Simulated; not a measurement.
# TiTe3: a trial structure relaxed, part 3 of 4

Aim: relax TiTe3 from this start, Ni3Sn (D0_19) type (P6_3/mmc, No. 194), and see where it ends.

DFT PBE, scalar-relativistic, plane waves, PAW. The steps go on from the part before.

## 5. Full relaxation (candidate A)

Contents of input.yaml:

```yaml
crystal:
  lattice:
    - [9.933377933, 0.0, 0.0]
    - [-4.9666889665, 8.6025576354, 0.0]
    - [0.0, 0.0, 3.2531970438]
  atoms:
    - { symbol: Ti, position: [0.3333333333, 0.6666666667, 0.25] }
    - { symbol: Ti, position: [0.6666666667, 0.3333333333, 0.75] }
    - { symbol: Te, position: [0.7967961562, 0.5935923125, 0.25] }
    - { symbol: Te, position: [0.2032038438, 0.7967961562, 0.75] }
    - { symbol: Te, position: [0.4064076875, 0.2032038438, 0.25] }
    - { symbol: Te, position: [0.2032038438, 0.4064076875, 0.75] }
    - { symbol: Te, position: [0.7967961562, 0.2032038438, 0.25] }
    - { symbol: Te, position: [0.5935923125, 0.7967961562, 0.75] }
basis:
  ecutwfc: 420
kpoints:
  mp_grid: { grid: [6, 6, 12] }
hamiltonian:
  xc: pbe
scf:
  occupations: { method: gaussian, width: 0.1 }
output:
  forces: true
  stress: true
  eigenvalues: true
relax:
  adjacent_minimum: "off"
  f_tol: 0.01
  max_steps: 80
  cell: { stress_tol: 0.05 }
```

Started as:

```console
$ dft run input.yaml --threads 1 --pin off --max-ram 2560MiB --backend cpu --events-out ev --progress --plain --runs-dir out
```

Output:

```text
Warning: RAYON_NUM_THREADS=1 ignored (pool sized by the plan → 1); use --threads N
Engine: dft, aarch64-unknown-linux-gnu
Pseudopotentials: kind: paw
Pseudopotential: Ti, paw, valence charge 12, recommended cutoff 420 eV (normal), Ti.paw
Pseudopotential: Te, paw, valence charge 16, recommended cutoff 420 eV (normal), Te.paw
Functional definition: PBE
  parameter kappa = 0.804
  parameter beta = 0.06672455060314922
  exchange = pbe_x(kappa = kappa, mu = beta*pi^2/3)
  correlation = pbe_c(beta = beta)
Crystal: 8 atoms, lattice volume = 277.994 Å³
Basis set: ecut = 420 eV, 5471 PW (Γ), exchange–correlation on 144×144×48 points (8 copies of the dense FFT grid, shifted against one another)
Bands: 72, of which v1, the nominal top of the filled ones, is band 60 counted from 1 (59 counted from 0)
Symmetry: 24 space group operations
Space group: P63/mmc (ITA 194), of the structure as read, at distance tolerance 6.5e-5 Å
k-points: 49 of 432
Non-local potential: Ti, projectors of the file, l = 0: 3, l = 1: 2, l = 2: 3, l = 3: 1
Non-local potential: Te, projectors of the file, l = 0: 2, l = 1: 2, l = 2: 2, l = 3: 2
PAW form: soft (Blöchl's): semilocal exchange-correlation on the pseudo side does not see the compensation charge
PAW one-centre angular grid: Ti, 590 points (default); XC on 64 Gauss nodes
PAW one-centre angular grid: Te, 590 points (default); XC on 64 Gauss nodes
Initial density: superposition of atomic densities (neutral atoms: chi_scale 0, normalization atom), corrected by the library's trained network
Initial wavefunctions: pseudopotential atomic-orbital guess
Functional: x = pbe(κ = 0.804, μ = 0.2195149727645171), c = pbe(β = 0.06672455060314922)
SCF iter   1: F=—  HF=-46881.427142 eV  |F-HF|=—  |Δ(HF+E_count)|=         —  Δρ=4.92e-3  dr2=1.70e-1  ethr=1.77e-3  ⟨swp⟩=7.0  Hψ=13649  notcnv=0
preconditioner: auto → LDOS  [metal: Δε(μ)=0.001 eV  Ē_g=6.348 eV  σ=0.100 eV  W_gap=0.01  n_scr=62 (ndim 8)  ℏωp=14.8 eV  f_vac=0.147  D(μ)=9.85/eV (n_scr^D=80)  β→1.0]
SCF iter   2: F=—  HF=-46881.435282 eV  |F-HF|=—  |Δ(HF+E_count)|=   8.14e-3  Δρ=2.70e-3  dr2=7.17e-2  ethr=1.41e-4  ⟨swp⟩=3.1  Hψ=7344  notcnv=0  defer=194
SCF iter   3: F=—  HF=-46881.426950 eV  |F-HF|=—  |Δ(HF+E_count)|=   8.33e-3  Δρ=7.96e-4  dr2=2.23e-3  ethr=5.97e-5  ⟨swp⟩=3.0  Hψ=6348  notcnv=0  defer=194
SCF iter   4: F=—  HF=-46881.426811 eV  |F-HF|=—  |Δ(HF+E_count)|=   1.39e-4  Δρ=2.13e-4  dr2=1.52e-4  ethr=1.86e-6  ⟨swp⟩=2.0  Hψ=6151  notcnv=0  defer=194
SCF iter   5: F=—  HF=-46881.426817 eV  |F-HF|=—  |Δ(HF+E_count)|=   6.56e-6  Δρ=7.01e-5  dr2=2.53e-5  ethr=1.27e-7  ⟨swp⟩=2.0  Hψ=6148  notcnv=0  defer=194
SCF iter   6: F=—  HF=-46881.426783 eV  |F-HF|=—  |Δ(HF+E_count)|=   3.46e-5  Δρ=1.78e-5  dr2=9.43e-7  ethr=2.11e-8  ⟨swp⟩=2.0  Hψ=4397  notcnv=0  defer=194
SCF iter   7: F=—  HF=-46881.426783 eV  |F-HF|=—  |Δ(HF+E_count)|=   3.39e-7  Δρ=6.71e-6  dr2=1.31e-7  ethr=8.33e-11  ⟨swp⟩=10.7  Hψ=15955  notcnv=0
SCF iter   8: F=-46881.426783 eV  HF=-46881.426783 eV  |F-HF|=2.18e-9  |Δ(HF+E_count)|=   2.41e-8  Δρ=1.60e-6  dr2=6.28e-9  ethr=8.33e-11  ⟨swp⟩=4.1  Hψ=10710  notcnv=0
SCF 1 converged in 8 iterations: F = -46881.426783 eV  dr2 = 6.28e-9
relax step   1: F+E_penalty+E_count = -46881.42678297 eV  Δ(F+E_penalty+E_count) = +0.000e0 eV  max|allowed force component| = 1.701e-1 eV/Å  Δτ_max = 0.0000 Å  P = -0.213 GPa  Ω = 277.994 Å³  (8 SCF iters, dr2 threshold 1.00e-7 eV, accepted)
Crystal: 8 atoms, lattice volume = 274.337 Å³
Basis set: ecut = 420 eV, 5339 PW (Γ), exchange–correlation on 144×144×48 points (8 copies of the dense FFT grid, shifted against one another)
Initial density: handed on by an earlier stage of this run
Initial wavefunctions: those handed on with the density
iter 1 solved again at ethr=1.36e-4 eV; its pass at ethr=3.10e-3 eV (dr2=1.63e-1 eV) is discarded
SCF iter   1: F=—  HF=-46881.679645 eV  |F-HF|=—  |Δ(HF+E_count)|=         —  Δρ=6.30e-3  dr2=1.65e-1  ethr=1.36e-4  ⟨swp⟩=2.0  Hψ=16394  notcnv=0
preconditioner: auto → LDOS  [metal: Δε(μ)=0.048 eV  Ē_g=6.473 eV  σ=0.100 eV  W_gap=0.25  n_scr=50 (ndim 8)  ℏωp=14.9 eV  f_vac=0.144  D(μ)=5.05/eV (n_scr^D=18)  β→1.0]
SCF iter   2: F=—  HF=-46881.670943 eV  |F-HF|=—  |Δ(HF+E_count)|=   8.70e-3  Δρ=3.93e-3  dr2=1.59e-1  ethr=1.36e-4  ⟨swp⟩=3.4  Hψ=7586  notcnv=0
SCF iter   3: F=—  HF=-46881.653866 eV  |F-HF|=—  |Δ(HF+E_count)|=   1.71e-2  Δρ=1.03e-3  dr2=8.89e-3  ethr=1.32e-4  ⟨swp⟩=2.0  Hψ=4573  notcnv=0  defer=77
SCF iter   4: F=—  HF=-46881.653191 eV  |F-HF|=—  |Δ(HF+E_count)|=   6.75e-4  Δρ=2.23e-4  dr2=1.63e-4  ethr=7.41e-6  ⟨swp⟩=2.2  Hψ=4323  notcnv=0  defer=77
SCF iter   5: F=—  HF=-46881.653192 eV  |F-HF|=—  |Δ(HF+E_count)|=   9.40e-7  Δρ=4.40e-5  dr2=4.47e-6  ethr=1.36e-7  ⟨swp⟩=2.0  Hψ=4344  notcnv=0  defer=77
SCF iter   6: F=-46881.653194 eV  HF=-46881.653194 eV  |F-HF|=7.63e-8  |Δ(HF+E_count)|=   2.07e-6  Δρ=1.43e-5  dr2=3.51e-7  ethr=6.67e-10  ⟨swp⟩=8.8  Hψ=17018  notcnv=0
SCF 2 converged in 6 iterations: F = -46881.653194 eV  dr2 = 3.51e-7
relax step   2: F+E_penalty+E_count = -46881.65319409 eV  Δ(F+E_penalty+E_count) = -2.264e-1 eV  max|allowed force component| = 1.722e-1 eV/Å  Δτ_max = 0.0408 Å  P = +0.195 GPa  Ω = 274.337 Å³  energy of the carried Pulay correction = +4.554e-4 eV  (6 SCF iters, dr2 threshold 8.00e-7 eV, accepted)
Crystal: 8 atoms, lattice volume = 292.912 Å³
Basis set: ecut = 420 eV, 5681 PW (Γ), exchange–correlation on 144×144×48 points (8 copies of the dense FFT grid, shifted against one another)
iter 1 solved again at ethr=9.42e-4 eV; its pass at ethr=3.10e-3 eV (dr2=1.13e0 eV) is discarded
SCF iter   1: F=—  HF=-46881.834097 eV  |F-HF|=—  |Δ(HF+E_count)|=         —  Δρ=1.03e-2  dr2=1.13e0  ethr=9.42e-4  ⟨swp⟩=1.0  Hψ=18390  notcnv=0
preconditioner: auto → LDOS  [metal: Δε(μ)=0.003 eV  Ē_g=6.586 eV  σ=0.100 eV  W_gap=0.02  n_scr=50 (ndim 8)  ℏωp=14.4 eV  f_vac=0.181  D(μ)=10.97/eV (n_scr^D=92)  β→1.0]
SCF iter   2: F=—  HF=-46881.786429 eV  |F-HF|=—  |Δ(HF+E_count)|=   4.77e-2  Δρ=6.31e-3  dr2=2.45e-1  ethr=9.41e-4  ⟨swp⟩=4.0  Hψ=7451  notcnv=0  defer=6
SCF iter   3: F=—  HF=-46881.739491 eV  |F-HF|=—  |Δ(HF+E_count)|=   4.69e-2  Δρ=9.14e-4  dr2=3.22e-3  ethr=2.04e-4  ⟨swp⟩=2.0  Hψ=6479  notcnv=0  defer=103
SCF iter   4: F=—  HF=-46881.739133 eV  |F-HF|=—  |Δ(HF+E_count)|=   3.58e-4  Δρ=2.82e-4  dr2=3.24e-4  ethr=2.68e-6  ⟨swp⟩=2.0  Hψ=6290  notcnv=0  defer=103
SCF iter   5: F=—  HF=-46881.739180 eV  |F-HF|=—  |Δ(HF+E_count)|=   4.70e-5  Δρ=6.23e-5  dr2=1.17e-5  ethr=2.70e-7  ⟨swp⟩=2.0  Hψ=3996  notcnv=0  defer=103
SCF iter   6: F=-46881.739185 eV  HF=-46881.739184 eV  |F-HF|=2.93e-7  |Δ(HF+E_count)|=   4.75e-6  Δρ=1.43e-5  dr2=5.08e-7  ethr=6.67e-10  ⟨swp⟩=9.1  Hψ=17532  notcnv=0
SCF 3 converged in 6 iterations: F = -46881.739185 eV  dr2 = 5.08e-7
relax step   3: F+E_penalty+E_count = -46881.73918472 eV  Δ(F+E_penalty+E_count) = -8.599e-2 eV  max|allowed force component| = 3.197e-2 eV/Å  Δτ_max = 0.0888 Å  P = +0.360 GPa  Ω = 292.912 Å³  energy of the carried Pulay correction = -1.797e-3 eV  (6 SCF iters, dr2 threshold 8.00e-7 eV, accepted)
[... from here on, the SCF cycles and remarks between the steps are left out ...]
relax step   4: F+E_penalty+E_count = -46881.76019358 eV  Δ(F+E_penalty+E_count) = -2.101e-2 eV  max|allowed force component| = 3.964e-2 eV/Å  Δτ_max = 0.0382 Å  P = +0.276 GPa  Ω = 304.071 Å³  energy of the carried Pulay correction = -3.082e-3 eV  (7 SCF iters, dr2 threshold 5.61e-7 eV, accepted)
relax step   5: F+E_penalty+E_count = -46881.76545016 eV  Δ(F+E_penalty+E_count) = -5.257e-3 eV  max|allowed force component| = 9.791e-4 eV/Å  Δτ_max = 0.0357 Å  P = +0.076 GPa  Ω = 316.238 Å³  energy of the carried Pulay correction = -4.428e-3 eV  (7 SCF iters, dr2 threshold 2.64e-7 eV, accepted)
relax step   6: F+E_penalty+E_count = -46881.76638073 eV  Δ(F+E_penalty+E_count) = -9.306e-4 eV  max|allowed force component| = 7.803e-3 eV/Å  Δτ_max = 0.0043 Å  P = -0.041 GPa  Ω = 315.339 Å³  energy of the carried Pulay correction = -4.330e-3 eV  (6 SCF iters, dr2 threshold 1.49e-7 eV, accepted)
relax step   7: F+E_penalty+E_count = -46881.76644230 eV  Δ(F+E_penalty+E_count) = -6.158e-5 eV  max|allowed force component| = 3.233e-4 eV/Å  Δτ_max = 0.0005 Å  P = +0.000 GPa  Ω = 315.184 Å³  energy of the carried Pulay correction = -4.313e-3 eV  (5 SCF iters, dr2 threshold 1.06e-8 eV, accepted)
relax step   8: F+E_penalty+E_count = -46881.77880894 eV  Δ(F+E_penalty+E_count) = -1.237e-2 eV  max|allowed force component| = 2.814e-4 eV/Å  Δτ_max = 0.0000 Å  P = +0.087 GPa  Ω = 315.184 Å³  stress off target by 1.26e-1 GPa  SCF on the basis re-selected at this cell (its energy is not comparable with the rows above)  (8 SCF iters)
relax step   9: F+E_penalty+E_count = -46881.78320910 eV  Δ(F+E_penalty+E_count) = -4.400e-3 eV  max|allowed force component| = 4.814e-3 eV/Å  Δτ_max = 0.0213 Å  P = +0.059 GPa  Ω = 321.880 Å³  energy of the carried Pulay correction = -7.408e-4 eV  (7 SCF iters, dr2 threshold 3.98e-8 eV, accepted)
relax step  10: F+E_penalty+E_count = -46881.79000424 eV  Δ(F+E_penalty+E_count) = -6.795e-3 eV  max|allowed force component| = 1.799e-2 eV/Å  Δτ_max = 0.0851 Å  P = +0.200 GPa  Ω = 348.493 Å³  energy of the carried Pulay correction = -4.697e-3 eV  (8 SCF iters, dr2 threshold 2.09e-8 eV, accepted)
relax step  11: F+E_penalty+E_count = -46881.79161530 eV  Δ(F+E_penalty+E_count) = -1.611e-3 eV  max|allowed force component| = 2.282e-3 eV/Å  Δτ_max = 0.0068 Å  P = +0.015 GPa  Ω = 351.815 Å³  energy of the carried Pulay correction = -5.333e-3 eV  (6 SCF iters, dr2 threshold 5.00e-7 eV, accepted)
relax step  12: F+E_penalty+E_count = -46881.79081439 eV  Δ(F+E_penalty+E_count) = +8.009e-4 eV  max|allowed force component| = 3.206e-3 eV/Å  Δτ_max = 0.0143 Å  P = +0.008 GPa  Ω = 356.636 Å³  energy of the carried Pulay correction = -6.300e-3 eV  (9 SCF iters, accepted)
Basis set: ecut = 420 eV, 6905 PW (Γ), exchange–correlation on 160×160×48 points (8 copies of the dense FFT grid, shifted against one another)
iter 1 solved again at ethr=6.70e-7 eV; its pass at ethr=3.10e-3 eV (dr2=8.04e-4 eV) is discarded
SCF iter   1: F=—  HF=-46881.779071 eV  |F-HF|=—  |Δ(HF+E_count)|=         —  Δρ=3.63e-4  dr2=1.80e-5  ethr=6.70e-7  ⟨swp⟩=3.6  Hψ=21691  notcnv=0
preconditioner: auto → LDOS  [metal: Δε(μ)=0.002 eV  Ē_g=6.470 eV  σ=0.100 eV  W_gap=0.01  n_scr=68 (ndim 8)  ℏωp=13.0 eV  f_vac=0.284  D(μ)=12.28/eV (n_scr^D=98)  β→1.0]
SCF iter   2: F=—  HF=-46881.795630 eV  |F-HF|=—  |Δ(HF+E_count)|=   1.66e-2  Δρ=7.20e-5  dr2=3.91e-5  ethr=1.50e-8  ⟨swp⟩=3.2  Hψ=7617  notcnv=0
SCF iter   3: F=—  HF=-46881.795625 eV  |F-HF|=—  |Δ(HF+E_count)|=   5.38e-6  Δρ=1.99e-5  dr2=3.52e-6  ethr=1.50e-8  ⟨swp⟩=2.6  Hψ=5746  notcnv=0
SCF iter   4: F=—  HF=-46881.795711 eV  |F-HF|=—  |Δ(HF+E_count)|=   8.58e-5  Δρ=1.46e-5  dr2=1.82e-6  ethr=2.93e-9  ⟨swp⟩=2.0  Hψ=4135  notcnv=0
SCF iter   5: F=—  HF=-46881.795711 eV  |F-HF|=—  |Δ(HF+E_count)|=   1.96e-7  Δρ=2.94e-6  dr2=4.21e-8  ethr=1.51e-9  ⟨swp⟩=1.0  Hψ=3528  notcnv=0
SCF iter   6: F=—  HF=-46881.795711 eV  |F-HF|=—  |Δ(HF+E_count)|=   4.57e-8  Δρ=1.06e-6  dr2=4.64e-9  ethr=3.51e-11  ⟨swp⟩=2.3  Hψ=6360  notcnv=0
SCF iter   7: F=—  HF=-46881.795711 eV  |F-HF|=—  |Δ(HF+E_count)|=  9.82e-10  Δρ=2.20e-7  dr2=2.66e-10  ethr=3.86e-12  ⟨swp⟩=2.0  Hψ=6385  notcnv=0
SCF iter   8: F=-46881.795711 eV  HF=-46881.795711 eV  |F-HF|=7.28e-12  |Δ(HF+E_count)|=   1.13e-9  Δρ=5.58e-8  dr2=1.17e-11  ethr=1.00e-12  ⟨swp⟩=6.1  Hψ=12500  notcnv=0
SCF 13 converged in 8 iterations: F = -46881.795711 eV  dr2 = 1.17e-11
relax step  13: F+E_penalty+E_count = -46881.79571061 eV  Δ(F+E_penalty+E_count) = -4.896e-3 eV  max|allowed force component| = 3.079e-3 eV/Å  Δτ_max = 0.0000 Å  P = +0.002 GPa  Ω = 356.636 Å³  stress off target by 7.38e-3 GPa  SCF on the basis re-selected at this cell (its energy is not comparable with the rows above)  (8 SCF iters)
basis re-selected at this cell: Δ(F+E_penalty+E_count) = -4.896e-3 eV, ΔP = -0.005 GPa vs the last step (what re-selecting the basis moved, of the pressure what is left beyond the Pulay correction that the steps carried, after the strain that the cell walked since its last selection, with what the two solves' SCF thresholds leave and, on support functions, any second-order correction that the steps lacked; it is no measure of the basis error at this ecutwfc). The dense FFT grid was sized anew with the basis: this SCF ran on 80×80×24 points, the steps before it on 75×75×24, so part of this shift can come from that change (see relax.cell in the input reference). This SCF's stress stands 7.38e-3 GPa from its target on what of the cell is left free (relax.cell.stress_tol is 5.00e-2 GPa) and its largest allowed force component is 3.08e-3 eV/Å (relax.f_tol is 1.00e-2 eV/Å): within both
SCF converged after 8 iterations
Free energy (F): -46881.795711 eV
Harris-Foulkes:  -46881.795711 eV  (|F-HF|=7.28e-12)
Internal energy: -46881.734304 eV  (E = F + TS)
E sigma→0 (E₀):  -46881.765007 eV
Entropy (-TS):   -0.061407 eV (-7.676 meV/atom)
Fermi energy:    4.344351 eV
--- Per-component energies (eV) ---
  E_band       = -2498.457385
  E_kinetic    = 1624.621931
  E_local      = -18152.980484  (includes V_loc(G=0)·N_el)
  E_nonlocal   = -1844.047805
  E_hartree    = 9680.547290
  E_xc         = -938.302776
  E_vxc        = -865.128363  (∫ρ·V_xc dr)
  E_paw        = -30069.592576  (= ΣΔE_a)
  E_vpaw       = -2622.016463  (= ΣTr[D̂ρ^β])
  E_aug_tail   = -0.000883  (compensation charges beyond the density's cutoff)
  E_ewald      = -7181.979002
  E_smearing   = -0.061407  (= −TS)
  E_closure    = 0.000000  (closes the sum)
  Σ components = -46881.795711   (vs F -46881.795711, Δ=0.00e0)
--- Forces (eV/Å), atoms counted from 1 ---
  atom   1  Ti     0.00000000     0.00000000     0.00000000
  atom   2  Ti     0.00000000    -0.00000000     0.00000000
  atom   3  Te     0.00000000     0.00307885     0.00000000
  atom   4  Te    -0.00266636     0.00153942     0.00000000
  atom   5  Te    -0.00266636    -0.00153942     0.00000000
  atom   6  Te    -0.00000000    -0.00307885     0.00000000
  atom   7  Te     0.00266636    -0.00153942     0.00000000
  atom   8  Te     0.00266636     0.00153942     0.00000000
  max |Σ_I F_I| component: 1.08e-18 eV/Å
--- Stress (GPa, compression-positive) ---
        0.006934      -0.000000       0.000000
       -0.000000       0.006934       0.000000
        0.000000       0.000000      -0.007376
  P = ⅓ Tr σ = 0.0022 GPa (0.022 kbar)
--- Band table (eV; the first three rows and the last of 49) ---
  k-point 0: bands = ["-52.7626", "-52.7626", "-32.3283", "-32.3283", "-32.3277", "-32.3277", "-32.3277", "-32.3277", "-32.2128", "-32.2128", "-32.2128", "-32.2128", "-32.2127", "-32.2126", "-32.2119", "-32.2118", "-32.2088", "-32.2088", "-32.2088", "-32.2088", "-32.0953", "-32.0953", "-32.0953", "-32.0953", "-32.0928", "-32.0926", "-32.0878", "-32.0878", "-32.0876", "-32.0876", "-32.0861", "-32.0857", "-29.1429", "-29.1429", "-29.1429", "-29.1429", "-28.6831", "-28.6831", "-7.8122", "-7.6859", "-7.3444", "-7.3444", "-7.2816", "-7.2816", "-0.0940", "0.2577", "1.1982", "1.1982", "1.3822", "1.3822", "2.0246", "2.0246", "2.1367", "2.1451", "2.1451", "3.3375", "3.9501", "4.0883", "5.4500", "5.4500", "5.4521", "5.4521", "5.6794", "5.6794", "6.0453", "6.0453", "7.7833", "8.1494", "8.2195", "8.2550", "9.2121", "9.2121"]
  k-point 1: bands = ["-52.7609", "-52.7609", "-32.3208", "-32.3207", "-32.3202", "-32.3202", "-32.3201", "-32.3201", "-32.2149", "-32.2149", "-32.2149", "-32.2149", "-32.2148", "-32.2147", "-32.2139", "-32.2138", "-32.2114", "-32.2114", "-32.2114", "-32.2114", "-32.0949", "-32.0949", "-32.0948", "-32.0948", "-32.0929", "-32.0927", "-32.0876", "-32.0876", "-32.0874", "-32.0874", "-32.0859", "-32.0856", "-29.1405", "-29.1405", "-29.1405", "-29.1405", "-28.7001", "-28.7001", "-7.7034", "-7.5775", "-7.2442", "-7.2442", "-7.1819", "-7.1819", "0.0285", "0.3806", "1.2965", "1.2965", "1.4410", "1.4410", "2.0712", "2.0712", "2.2371", "2.2371", "2.2412", "3.4335", "3.9994", "4.1184", "5.1139", "5.1139", "5.1660", "5.1660", "5.8572", "5.8572", "6.1606", "6.1606", "7.2446", "7.3152", "7.9025", "8.3177", "8.3177", "8.3402"]
  k-point 2: bands = ["-52.7563", "-52.7563", "-32.3001", "-32.3001", "-32.2994", "-32.2994", "-32.2994", "-32.2994", "-32.2207", "-32.2207", "-32.2207", "-32.2207", "-32.2205", "-32.2204", "-32.2193", "-32.2192", "-32.2186", "-32.2186", "-32.2186", "-32.2186", "-32.0937", "-32.0937", "-32.0937", "-32.0937", "-32.0932", "-32.0930", "-32.0870", "-32.0870", "-32.0869", "-32.0869", "-32.0854", "-32.0851", "-29.1340", "-29.1340", "-29.1340", "-29.1340", "-28.7463", "-28.7463", "-7.3811", "-7.2568", "-6.9473", "-6.9473", "-6.8867", "-6.8867", "0.3843", "0.7359", "1.5740", "1.5740", "1.5923", "1.5923", "2.1992", "2.1992", "2.5052", "2.5052", "2.5486", "3.7099", "3.8736", "3.8886", "4.2979", "4.2979", "4.3753", "4.3753", "5.8883", "5.9028", "6.0073", "6.0073", "6.2720", "6.2720", "7.0369", "7.0369", "7.0880", "7.0880"]
  k-point 48: bands = ["-52.7374", "-52.7374", "-32.2481", "-32.2481", "-32.2481", "-32.2481", "-32.2440", "-32.2440", "-32.2440", "-32.2440", "-32.2439", "-32.2439", "-32.2412", "-32.2412", "-32.2151", "-32.2151", "-32.2141", "-32.2141", "-32.2141", "-32.2141", "-32.0944", "-32.0944", "-32.0891", "-32.0891", "-32.0891", "-32.0891", "-32.0847", "-32.0847", "-32.0847", "-32.0847", "-32.0831", "-32.0831", "-29.1073", "-29.1073", "-29.1073", "-29.1073", "-28.9324", "-28.9324", "-5.1015", "-5.1015", "-4.9154", "-4.9154", "-4.9150", "-4.9150", "-0.9088", "-0.9088", "-0.4812", "-0.4812", "-0.4793", "-0.4793", "2.3102", "2.3102", "2.3117", "2.3117", "2.6639", "2.6639", "4.3125", "4.3125", "4.3450", "4.3450", "4.8136", "4.8136", "5.2015", "5.2015", "5.2175", "5.2175", "6.3719", "6.3719", "7.5370", "7.5370", "7.5776", "7.5776"]
--- Relaxed structure (11 steps of the walk, 11 accepted, 2 SCFs on fresh bases) ---
  F+E_penalty+E_count = -46881.79571061 eV   max|allowed force component| = 3.079e-3 eV/Å   (the final SCF, on the basis selected at the relaxed cell)
  cell:  # Å, volume = 356.6355 Å³
    - [11.666456140313727, 0.0, 0.0]
    - [-5.8332280701568635, 10.103447389648638, 0.0]
    - [0.0, 0.0, 3.025631622714906]
  atoms:
    - { symbol: Ti, position: [0.33333333333333326, 0.6666666666666666, 0.25] }
    - { symbol: Ti, position: [0.6666666666666667, 0.3333333333333333, 0.75] }
    - { symbol: Te, position: [0.7825241310082953, 0.5650482620165908, 0.25] }
    - { symbol: Te, position: [0.21747586899170457, 0.7825241310082953, 0.75] }
    - { symbol: Te, position: [0.4349517379834092, 0.21747586899170454, 0.25] }
    - { symbol: Te, position: [0.21747586899170457, 0.43495173798340914, 0.75] }
    - { symbol: Te, position: [0.7825241310082953, 0.21747586899170454, 0.25] }
    - { symbol: Te, position: [0.5650482620165908, 0.7825241310082953, 0.75] }
```

Wall time 15 min (1 thread of Arm Neoverse V2, shared host); peak memory 1.1 GiB.

The steps of the relaxation:

```csv
step,energy from step 1 (eV/cell),largest force component (eV/Å),pressure (GPa),volume (Å³)
1,0.0000,0.1701,-0.21,277.99
2,-0.2264,0.1722,0.20,274.34
3,-0.3124,0.0320,0.36,292.91
4,-0.3334,0.0396,0.28,304.07
5,-0.3387,0.0010,0.08,316.24
6,-0.3396,0.0078,-0.04,315.34
7,-0.3397,0.0003,0.00,315.18
8,-0.3520,0.0003,0.09,315.18
9,-0.3564,0.0048,0.06,321.88
10,-0.3632,0.0180,0.20,348.49
11,-0.3648,0.0023,0.02,351.81
12,-0.3640,0.0032,0.01,356.64
13,-0.3689,0.0031,0.00,356.64
```

Step 1 is the start. Steps 8, 13 each repeat the geometry before them on a plane-wave basis chosen anew, so the energy can jump there without any move.

|  | before | after | change |
| --- | --- | --- | --- |
| a (Å) | 9.933 | 11.666 | +17.4 % |
| b (Å) | 9.933 | 11.666 | +17.4 % |
| c (Å) | 3.253 | 3.026 | -7.0 % |
| volume (Å³/atom) | 34.75 | 44.58 | +28.3 % |
| shortest distance (Å) | 2.767 | 2.787 | +0.7 % |
| space group (0.01 Å) | P6_3/mmc | P6_3/mmc | same |

The end holds layers, chains or molecules that no bond joins, and this functional has no dispersion term, so the space between them comes out too large.

The run keeps the 24 symmetry operations of the start, so it could not have lowered the symmetry.

(Continued in part 4 of 4.)
